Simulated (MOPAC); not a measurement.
# CH5ClFGeN (SMILES [CH3][Ge]([NH2])([F])[Cl]) at AM1

Aim: a geometry optimisation of CH5ClFGeN. 

The results are computed with MOPAC 23.2.5.

8 further runs of the same task are left out: 8 set aside as unsound or not needed.

## Step 1: The molecule

CH5ClFGeN has 10 atoms, charge 0, and is taken as a singlet. As SMILES, `[CH3][Ge]([NH2])([F])[Cl]`. All atoms were displaced at random from a relaxed shape. The run starts from this shape.

Bond lengths: C1–Ge2 1.910 Å, Ge2–N3 1.813 Å, Ge2–F4 1.727 Å, Ge2–Cl5 2.142 Å, C1–H6 1.083 Å, C1–H7 1.091 Å, C1–H8 1.092 Å, N3–H9 1.004 Å, N3–H10 0.986 Å. Some angles: C1–Ge2–N3 114.1°, C1–Ge2–F4 111.1°, C1–Ge2–Cl5 109.8°, N3–Ge2–F4 104.2°, N3–Ge2–Cl5 113.2°, F4–Ge2–Cl5 103.8°, Ge2–C1–H6 109.3°, Ge2–C1–H7 109.7°, Ge2–C1–H8 108.6°, Ge2–N3–H9 113.3°.

## Step 2: A geometry optimisation at AM1

Contents of run.mop:

```
CYCLES=300 PRECISE GNORM=0.05 GRADIENTS DISP AM1 AUX(PRECISION=6) T=10M THREADS=1
job CH5ClFGeN

C     -1.440554 +1    -0.454887 +1     0.001875 +1
Ge     0.285667 +1     0.246769 +1    -0.418051 +1
N      1.578032 +1    -0.201038 +1     0.772740 +1
F      0.860547 +1    -0.376866 +1    -1.922506 +1
Cl     0.147825 +1     2.356832 +1    -0.757855 +1
H     -1.779909 +1    -0.032380 +1     0.939194 +1
H     -1.387391 +1    -1.541553 +1     0.081302 +1
H     -2.129046 +1    -0.194706 +1    -0.805065 +1
H      2.506784 +1    -0.014843 +1     0.438655 +1
H      1.473227 +1     0.126858 +1     1.696324 +1
```

Command:

```bash
$ mopac run.mop
```

run.out:

```text
MOPAC v23.2.5
AM1 CALCULATION RESULTS
[...]
 *  GNORM      - EXIT WHEN GRADIENT NORM DROPS BELOW 0.050
[...]
           Empirical Formula: C H5 N Ge F Cl  =    10 atoms
      MOLECULAR POINT GROUP   :   C1
[...]
 CYCLE:     1 TIME:   0.004 TIME LEFT: 10.00M  GRAD.:    58.772 HEAT: -119.4618
[...]
 CYCLE:    54 TIME:   0.004 TIME LEFT: 10.00M  GRAD.:     0.040 HEAT: -124.1518
[...]
     SCF FIELD WAS ACHIEVED
[...]
                              SUM =       -124.15182 KCAL/MOL = FINAL HEAT OF FORMATION
          TOTAL ENERGY            =      -1348.35168 EV
          ELECTRONIC ENERGY       =      -3553.82299 EV
          CORE-CORE REPULSION     =       2205.47131 EV
          COSMO AREA              =        132.79 SQUARE ANGSTROMS
          COSMO VOLUME            =        123.23 CUBIC ANGSTROMS
          GRADIENT NORM           =          0.03964          =       0.01253 PER ATOM
          IONIZATION POTENTIAL    =         10.548278 EV
          HOMO LUMO ENERGIES (EV) =        -10.548 -0.533
          NO. OF FILLED LEVELS    =         16
          MOLECULAR WEIGHT        =        158.0986         POINT GROUP:  C1
[...]
                             CARTESIAN COORDINATES
   1    C       -1.447947503    -0.496100208     0.031570878
   2   Ge        0.298349599     0.263754518    -0.462574525
   3    N        1.558867213    -0.071116274     0.769372829
   4    F        0.862529755    -0.413503633    -1.929563746
   5   Cl        0.171379292     2.404359872    -0.751801588
   6    H       -1.779215578    -0.089198634     1.007006000
   7    H       -1.364935794    -1.598396446     0.107673683
   8    H       -2.202717832    -0.244226807    -0.739666594
   9    H        2.495468028    -0.226532603     0.528629161
  10    H        1.376096003    -0.107291000     1.729397316
           Empirical Formula: C H5 N Ge F Cl  =    10 atoms
[...]
              NET ATOMIC CHARGES AND DIPOLE CONTRIBUTIONS
  ATOM NO.   TYPE          CHARGE      No. of ELECS.   s-Pop       p-Pop
    1          C          -0.563506        4.5635     1.26671     3.29680
    2         Ge           1.558470        2.4415     0.66033     1.78120
    3          N          -0.770859        5.7709     1.50801     4.26285
    4          F          -0.478050        7.4781     1.90387     5.57418
    5         Cl          -0.432394        7.4324     1.98341     5.44899
    6          H           0.096678        0.9033     0.90332
    7          H           0.097201        0.9028     0.90280
    8          H           0.100843        0.8992     0.89916
    9          H           0.196592        0.8034     0.80341
   10          H           0.195025        0.8050     0.80497
 DIPOLE           X         Y         Z       TOTAL
 POINT-CHG.    -0.841    -1.684     1.874     2.656
 HYBRID         0.519    -0.460     0.300     0.756
 SUM           -0.322    -2.144     2.174     3.071
[...]
 * JOB ENDED NORMALLY *
[...]
```

Wall time 0.2 s (1 thread of Arm Neoverse N1, shared host).

The path in brief:

| step | energy from the first frame kept (eV) | largest force (eV/Å) |
| --- | --- | --- |
| 0 | 0.0000 | 1.3301 |
| 3 | -0.0567 | 2.2012 |
| 6 | -0.1578 | 0.6589 |
| 9 | -0.1857 | 0.2229 |
| 12 | -0.1936 | 0.1681 |
| 15 | -0.1982 | 0.0853 |
| 18 | -0.2009 | 0.0487 |
| 21 | -0.2021 | 0.0351 |
| 24 | -0.2026 | 0.0261 |
| 27 | -0.2030 | 0.0250 |
| 30 | -0.2032 | 0.0224 |
| 33 | -0.2033 | 0.0114 |
| 36 | -0.2033 | 0.0057 |
| 39 | -0.2033 | 0.0027 |
| 42 | -0.2033 | 0.0073 |
| 45 | -0.2033 | 0.0049 |
| 48 | -0.2034 | 0.0031 |
| 51 | -0.2034 | 0.0172 |
| 53 | -0.2034 | 0.0008 |

After the run. Bond lengths: C1–Ge2 1.968 Å, Ge2–N3 1.794 Å, Ge2–F4 1.711 Å, Ge2–Cl5 2.164 Å, C1–H6 1.108 Å, C1–H7 1.108 Å, C1–H8 1.108 Å, N3–H9 0.979 Å, N3–H10 0.978 Å. Some angles: C1–Ge2–N3 112.3°, C1–Ge2–F4 110.8°, C1–Ge2–Cl5 111.3°, N3–Ge2–F4 106.4°, N3–Ge2–Cl5 108.5°, F4–Ge2–Cl5 107.2°, Ge2–C1–H6 110.2°, Ge2–C1–H7 109.6°, Ge2–C1–H8 110.0°, Ge2–N3–H9 122.2°.

## Step 3: Outcome

Level: AM1.

| quantity | value |
| --- | --- |
| total energy at the end | -49.55101 Eh |
| dipole moment | 3.07 D |
| HOMO energy | -10.55 eV |
| LUMO energy | -0.53 eV |
| HOMO–LUMO gap | 10.02 eV |
| heat of formation | -124.2 kcal/mol |

At the final geometry: Bond lengths: C1–Ge2 1.968 Å, Ge2–N3 1.794 Å, Ge2–F4 1.711 Å, Ge2–Cl5 2.164 Å, C1–H6 1.108 Å, C1–H7 1.108 Å, C1–H8 1.108 Å, N3–H9 0.979 Å, N3–H10 0.978 Å. Some angles: C1–Ge2–N3 112.3°, C1–Ge2–F4 110.8°, C1–Ge2–Cl5 111.3°, N3–Ge2–F4 106.4°, N3–Ge2–Cl5 108.5°, F4–Ge2–Cl5 107.2°, Ge2–C1–H6 110.2°, Ge2–C1–H7 109.6°, Ge2–C1–H8 110.0°, Ge2–N3–H9 122.2°. The optimisation took 53 steps and changed the energy by -0.203 eV.
